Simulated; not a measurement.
# CH2FI: rigid scan of one bond length in Python

The task is a rigid scan of one bond length, for CH2FI. SMILES: FCI.

Computed with an electronic-structure code through its Python package. Level of theory: r2SCAN0/def2-SVP.

## 1. The structure

Bond lengths: F1–C2 1.374 Å, C2–I3 2.129 Å, C2–H4 1.104 Å, C2–H5 1.076 Å. Angles: F1–C2–I3 111.3°, F1–C2–H4 101.5°, F1–C2–H5 107.1°, I3–C2–H4 115.2°, I3–C2–H5 112.5°, H4–C2–H5 108.5°.

The script reads ch2fi.xyz:

```xyz
5

F     1.17900    0.67840   -0.18850
C     0.09300   -0.11310    0.09730
I    -1.65900    0.59500   -0.88330
H     0.44990   -1.10400   -0.23500
H    -0.01290   -0.12990    1.16810
```

## 2. The code

scan.py

```python
# -*- coding: utf-8 -*-
"""Potential curve of CH2FI along one bond."""

from dataclasses import dataclass

import dft
import numpy as np


@dataclass(frozen=True)
class Options:
    basis_set: str = "def2-SVP"
    functional: str = "r2scan0"


settings = Options()


def main():
    mol = dft.Crystal.molecule_from_extxyz("ch2fi.xyz")

    symbols = [site.symbol for site in mol.cartesian_sites]
    start = np.array([site.position_ang for site in mol.cartesian_sites])
    axis = (start[0] - start[1]) / np.linalg.norm(start[0] - start[1])
    moving = [0]
    lengths, energies = [1.17, 1.26, 1.37, 1.51, 1.72, 2.06, 2.47, 3.02], []
    for length in lengths:
        xyz = start.copy()
        xyz[moving] += (length - np.linalg.norm(start[0] - start[1])) * axis
        point = dft.Crystal.molecule()
        for symbol, place in zip(symbols, xyz):
            point = point.atom(symbol, place.tolist())
        setup = (
            point.calculation()
            .basis(gaussian=settings.basis_set)
            .functional(settings.functional)
        )
        report = setup.run(threads=1).report
        energies.append(report["free_energy_ev"])
        print(f"r = {length:6.3f} A  E = {energies[-1]:.5f} eV  <S^2> = {abs(report['mean_field']['state']['spin_squared']):.3f}")

    print("energy above the lowest point (eV):", [round(e - min(energies), 3) for e in energies])


if __name__ == "__main__":
    main()
```

## 3. The calls as engine input

The engine receives this input (first run):

```yaml
crystal:
  periodic: [false, false, false]
  atoms:
    - { symbol: F, position_ang: [1.0178397067663352, 0.5609429354563116, -0.1460878344326138] }
    - { symbol: C, position_ang: [0.093, -0.1131, 0.0973] }
    - { symbol: I, position_ang: [-1.659, 0.595, -0.8833] }
    - { symbol: H, position_ang: [0.4499, -1.104, -0.235] }
    - { symbol: H, position_ang: [-0.0129, -0.1299, 1.1681] }
basis:
  gaussian:
    orbitals: def2-SVP
hamiltonian:
  xc: r2scan0
```

## 4. Running it

The run is started by

```sh
python scan.py
```

The program printed:

```text
r =  1.170 A  E = -11882.78390 eV  <S^2> = 0.000
r =  1.260 A  E = -11883.61178 eV  <S^2> = 0.000
r =  1.370 A  E = -11883.85629 eV  <S^2> = 0.000
r =  1.510 A  E = -11883.53744 eV  <S^2> = 0.000
r =  1.720 A  E = -11882.56182 eV  <S^2> = 0.000
r =  2.060 A  E = -11880.88378 eV  <S^2> = 0.000
r =  2.470 A  E = -11879.33811 eV  <S^2> = 0.000
r =  3.020 A  E = -11878.05400 eV  <S^2> = 0.000
energy above the lowest point (eV): [1.072, 0.245, 0.0, 0.319, 1.294, 2.973, 4.518, 5.802]
```

It took 25 s on 1 thread of Arm Neoverse V2, shared host; peak memory 0.2 GiB.

## 5. What changed from run to run

The engine's inputs for some of the other runs:

Run 5, against run 1:

```diff
@@ -4 +4 @@
-    - { symbol: F, position_ang: [1.0178397067663352, 0.5609429354563116, -0.1460878344326138] }
+    - { symbol: F, position_ang: [1.4525934150752964, 0.8778007256280819, -0.26050091899495365] }
```

Run 7, against run 1:

```diff
@@ -4 +4 @@
-    - { symbol: F, position_ang: [1.0178397067663352, 0.5609429354563116, -0.1460878344326138] }
+    - { symbol: F, position_ang: [2.0454393809511524, 1.3098795304077688, -0.4165187615799626] }
```

Run 8, against run 1:

```diff
@@ -4 +4 @@
-    - { symbol: F, position_ang: [1.0178397067663352, 0.5609429354563116, -0.1460878344326138] }
+    - { symbol: F, position_ang: [2.4801930892601134, 1.6267373205795392, -0.5309318461423024] }
```

## 6. What each run gave

One row for each of the 8 runs:

```csv
run,distance (Å),energy from run 3 (eV),SCF cycles,CPU time (s)
1,1.17,1.0724,17,3
2,1.26,0.2445,17,2.9
3,1.37,0.0000,17,3
4,1.51,0.3189,16,2.8
5,1.72,1.2945,16,2.8
6,2.06,2.9725,19,2.9
7,2.47,4.5182,16,3.1
8,3.02,5.8023,23,3.6
```

## 7. Results

| quantity | value |
| --- | --- |
| runs compared | 8 |
| range of energy | 5.802 eV |
| lowest point, distance (Å) | 1.37 |

What this shows: The lowest point, at 1.37, lies inside the range. The ends stand 1.07 and 5.8 eV above it. The distance scanned is the script's pair 1, 0. What to keep in mind:
- The rest of the molecule is held rigid at a force-field or estimated start geometry, and the basis set is modest; single-reference methods fail as a bond breaks.
- def2 sets replace the cores of elements past krypton by effective core potentials.
- The orbitals are restricted, so S² is zero by construction.
- Toward dissociation an unrestricted state lies under the restricted one, by 1 to 2 eV or more.
